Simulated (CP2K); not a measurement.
**One shape, several levels: doublet CH2FI+**

We compute a comparison of 3 runs (AM1, GFN2-xTB, GFN1-xTB) of doublet CH2FI+. 

The results are computed with CP2K 2026.2.

2 further runs of the same task are left out: 2 that didn't finish.

### Step 1. The structure to begin with

CH2FI+ has 5 atoms, charge +1, and is taken as a doublet. SMILES of the parent species: `FCI`. The shape is that of a PBE0-D4/def2-TZVP optimisation. That shape belongs to the parent species and isn't relaxed for this state.

Bond lengths: F1–C2 1.353 Å, C2–I3 2.142 Å, C2–H4 1.088 Å, C2–H5 1.088 Å. Angles: F1–C2–I3 111.0°, F1–C2–H4 109.9°, F1–C2–H5 109.9°, I3–C2–H4 106.6°, I3–C2–H5 106.6°, H4–C2–H5 112.7°.

### Step 2. The energy at AM1 (run 1)

Contents of job.inp:

```
&FORCE_EVAL
 METHOD Quickstep
 &DFT
  CHARGE 1
  MULTIPLICITY 2
  SPIN_POLARIZED T
  &QS
   METHOD AM1
   EPS_DEFAULT 1.0E-10
   &SE
    &COULOMB
     CUTOFF [angstrom] 50
     RC_RANGE [angstrom] 0
    &END COULOMB
    &EXCHANGE
     CUTOFF [angstrom] 50
     RC_RANGE [angstrom] 0
    &END EXCHANGE
   &END SE
  &END QS
  &POISSON
   PERIODIC NONE
   POISSON_SOLVER ANALYTIC
  &END POISSON
  &SCF
   SCF_GUESS ATOMIC
   EPS_SCF 1.0E-06
   MAX_SCF 30
   &OT ON
    MINIMIZER DIIS
    PRECONDITIONER FULL_ALL
   &END OT
   &OUTER_SCF
    EPS_SCF 1.0E-06
    MAX_SCF 8
   &END OUTER_SCF
  &END SCF
  &PRINT
   &MOMENTS
    PERIODIC F
    REFERENCE COM
    MAX_MOMENT 1
   &END MOMENTS
   &MO_CUBES
    NLUMO 5
    NHOMO -1
    WRITE_CUBE F
   &END MO_CUBES
   &HIRSHFELD OFF
   &END HIRSHFELD
  &END PRINT
 &END DFT
 &SUBSYS
  &CELL
   ABC [angstrom] 18.8 17.8 18
   PERIODIC NONE
  &END CELL
  &COORD
   F     10.814300     9.811450     8.670500
   C      9.778600     8.986450     8.949400
   I      7.985700     9.648450     7.981800
   H      9.986100     7.988550     8.568800
   H      9.575300     8.994350    10.018200
  &END COORD
 &END SUBSYS
&END FORCE_EVAL

&GLOBAL
 PROJECT_NAME job
 RUN_TYPE ENERGY
 PRINT_LEVEL MEDIUM
&END GLOBAL
```

Run with:

```
OMP_NUM_THREADS=1 cp2k.psmp job.inp > job.out
```

What it wrote:

```text
CP2K| version string:                                       CP2K version 2026.2
[...]
 GLOBAL| Method name                                                        CP2K
[...]
 GLOBAL| Run type                                                         ENERGY
[...]
                             - Atoms:                                          5
[...]
                             - Spherical basis functions:                     14
[...]
 Number of electrons:                                                         10
[...]
     1 OT DIIS     0.15E+00    0.0     0.17153734       -33.2166426959 -3.32E+01
[...]
    14 OT DIIS     0.15E+00    0.0     0.00000100       -35.9457316883 -4.82E-09
  *** SCF run converged in    14 steps ***
  Core-core repulsion energy [eV]:                            898.82095918504717
  Core Hamiltonian energy [eV]:                             -1570.37796393403619
  Two-electron integral energy [eV]:                         -613.15219645090360
  Electronic energy [eV]:                                   -1876.95406215948788
  Total energy [eV]:                                         -978.13310297444093
  Atomic reference energy [eV]:                               986.61838997087136
  Heat of formation [kcal/mol]:                               195.67538215189896
[...]
 SE_DIPOLE| Moment [Debye]         -1.25582238       2.12421389      -1.83003661
 SE_DIPOLE| Derivative [a.u.]       0.00000000       0.00000000       0.00000000
 *** WARNING in qs_scf_post_se.F:140 :: Printing of MO cube files not ***
 *** implemented for Semi-Empirical method.                           ***
 ENERGY| Total FORCE_EVAL ( QS ) energy [hartree]            -35.945731688275387
[...]
```

It took 2.5 s on 1 thread of AMD EPYC 7R13 (Zen 3), shared host; peak memory 0.19 GiB.

### Step 3. The energy at GFN2-xTB (run 2)

Contents of molecule.inp:

```
&GLOBAL
  PROJECT molecule
  RUN_TYPE ENERGY
  PRINT_LEVEL MEDIUM
&END GLOBAL
&FORCE_EVAL
  METHOD QS
  &DFT
    CHARGE 1
    MULTIPLICITY 2
    SPIN_POLARIZED T
    &QS
      METHOD XTB
      EPS_DEFAULT 1.0E-10
      &XTB
        GFN_TYPE TBLITE
        &TBLITE
          METHOD GFN2
        &END TBLITE
        CHECK_ATOMIC_CHARGES F
      &END XTB
    &END QS
    &POISSON
      PERIODIC NONE
      POISSON_SOLVER ANALYTIC
    &END POISSON
    &SCF
      SCF_GUESS ATOMIC
      EPS_SCF 1.0E-06
      MAX_SCF 150
      ADDED_MOS 8
      &DIAGONALIZATION
        ALGORITHM STANDARD
      &END DIAGONALIZATION
      &MIXING
        METHOD DIRECT_P_MIXING
        ALPHA 0.4
      &END MIXING
      &SMEAR ON
        METHOD FERMI_DIRAC
        ELECTRONIC_TEMPERATURE [K] 300
        FIXED_MAGNETIC_MOMENT 1.0
      &END SMEAR
    &END SCF
    &PRINT
      &MOMENTS
        PERIODIC F
        REFERENCE COM
        MAX_MOMENT 1
      &END MOMENTS
      &MO ON
        ENERGIES T
        OCCUPATION_NUMBERS T
        NDIGITS 6
        &EACH
          QS_SCF 0
        &END EACH
        ADD_LAST NUMERIC
      &END MO
      &HIRSHFELD OFF
      &END HIRSHFELD
    &END PRINT
  &END DFT
  &SUBSYS
    &CELL
      ABC 14.8 13.8 14
      PERIODIC NONE
    &END CELL
    &COORD
      F      1.196300     0.710900    -0.175500
      C      0.160600    -0.114100     0.103400
      I     -1.632300     0.547900    -0.864200
      H      0.368100    -1.112000    -0.277200
      H     -0.042700    -0.106200     1.172200
    &END COORD
    &TOPOLOGY
      &CENTER_COORDINATES
      &END CENTER_COORDINATES
    &END TOPOLOGY
  &END SUBSYS
&END FORCE_EVAL
```

Run with:

```
OMP_NUM_THREADS=1 cp2k.psmp -i molecule.inp -o molecule.out
```

What it wrote:

```text
CP2K| version string:                                       CP2K version 2026.2
[...]
 GLOBAL| Method name                                                        CP2K
[...]
 GLOBAL| Run type                                                         ENERGY
[...]
                             - Atoms:                                          5
[...]
                             - Spherical basis functions:                     19
[...]
 Number of electrons:                                                         10
[...]
  *** SCF run converged in    21 steps ***
[...]
  Fermi energy:                                                -0.63747750922277
[...]
 TB_DIPOLE| Moment [Debye]          2.12660851      -2.84979053       2.58038790
 TB_DIPOLE| Derivative [a.u.]       0.00000000       0.00000000       0.00000000
[...]
 ENERGY| Total FORCE_EVAL ( QS ) energy [hartree]            -11.120205652889121
[...]
```

Run time: 1.2 s. Hardware: 1 thread of AMD EPYC 7R13 (Zen 3), shared host; peak memory 0.18 GiB.

### Step 4. A single-point energy at GFN1-xTB (run 3)

Contents of calc.inp:

```
&FORCE_EVAL
  METHOD QUICKSTEP
  &DFT
    CHARGE 1
    MULTIPLICITY 2
    LSD T
    &QS
      METHOD XTB
      EPS_DEFAULT 1.0E-10
      &XTB
        GFN_TYPE 1
        CHECK_ATOMIC_CHARGES F
      &END XTB
    &END QS
    ! isolated system
    &POISSON
      PERIODIC NONE
      POISSON_SOLVER ANALYTIC
    &END POISSON
    &SCF
      SCF_GUESS ATOMIC
      EPS_SCF 1.0E-06
      MAX_SCF 40
      &OT
        MINIMIZER CG
        PRECONDITIONER FULL_SINGLE_INVERSE
      &END OT
      &OUTER_SCF
        EPS_SCF 1.0E-06
        MAX_SCF 10
      &END OUTER_SCF
    &END SCF
    &PRINT
      &MOMENTS
        PERIODIC F
        REFERENCE COM
        MAX_MOMENT 1
      &END MOMENTS
      &MO_CUBES
        NLUMO 3
        NHOMO -1
        WRITE_CUBE F
      &END MO_CUBES
      &HIRSHFELD OFF
      &END HIRSHFELD
    &END PRINT
  &END DFT
  &SUBSYS
    &CELL
      ABC 10.8 9.8 10
      PERIODIC NONE
    &END CELL
    &COORD
      SCALED T
      F    0.63095370   0.59300510   0.46705000
      C    0.53505556   0.50882143   0.49494000
      I    0.36904630   0.57637245   0.39818000
      H    0.55426852   0.40699490   0.45688000
      H    0.51623148   0.50962755   0.60182000
    &END COORD
  &END SUBSYS
&END FORCE_EVAL
&GLOBAL
  PROJECT calc
  RUN_TYPE ENERGY
  PRINT_LEVEL MEDIUM
&END GLOBAL
```

Run with:

```
OMP_NUM_THREADS=1 cp2k.psmp -i calc.inp -o calc.out
```

What it wrote:

```text
CP2K| version string:                                       CP2K version 2026.2
[...]
 GLOBAL| Method name                                                        CP2K
[...]
 GLOBAL| Run type                                                         ENERGY
[...]
                             - Atoms:                                          5
[...]
                             - Spherical basis functions:                     21
[...]
 Number of electrons:                                                         10
[...]
     1 OT CG       0.80E-01    0.0     0.04845144       -11.5938717768 -1.16E+01
[...]
    19 OT CG       0.24E+00    0.0     0.00000047       -11.6793072045 -5.99E-11
  *** SCF run converged in    19 steps ***
[...]
 TB_DIPOLE| Moment [Debye]          1.48425103      -2.76370900       2.33855907
 TB_DIPOLE| Derivative [a.u.]       0.00000000       0.00000000       0.00000000
[...]
 ENERGY| Total FORCE_EVAL ( QS ) energy [hartree]            -11.679307204454091
[...]
```

It took 1.6 s on 1 thread of AMD EPYC 7R13 (Zen 3), shared host; peak memory 0.19 GiB.

### Step 5. The series

```csv
run,level,iteration cap,solver,energy (Eh),wall time
1,AM1,30,OT,-35.945732,2.5 s
2,GFN2-xTB,150,DIAG,-11.120206,1.2 s
3,GFN1-xTB,40,OT,-11.679307,1.6 s
```

### Step 6. Results

| quantity | value |
| --- | --- |
| run 3: total energy | -11.67931 Eh |
| run 3: HOMO energy (highest over α and β) | -20.25 eV |
| run 3: dispersion energy | -2.83 kJ/mol |

In words: Force-field and semi-empirical energies have zeros of their own, so their totals don't compare. All runs together took 5.2 s, the longest 2.5 s.
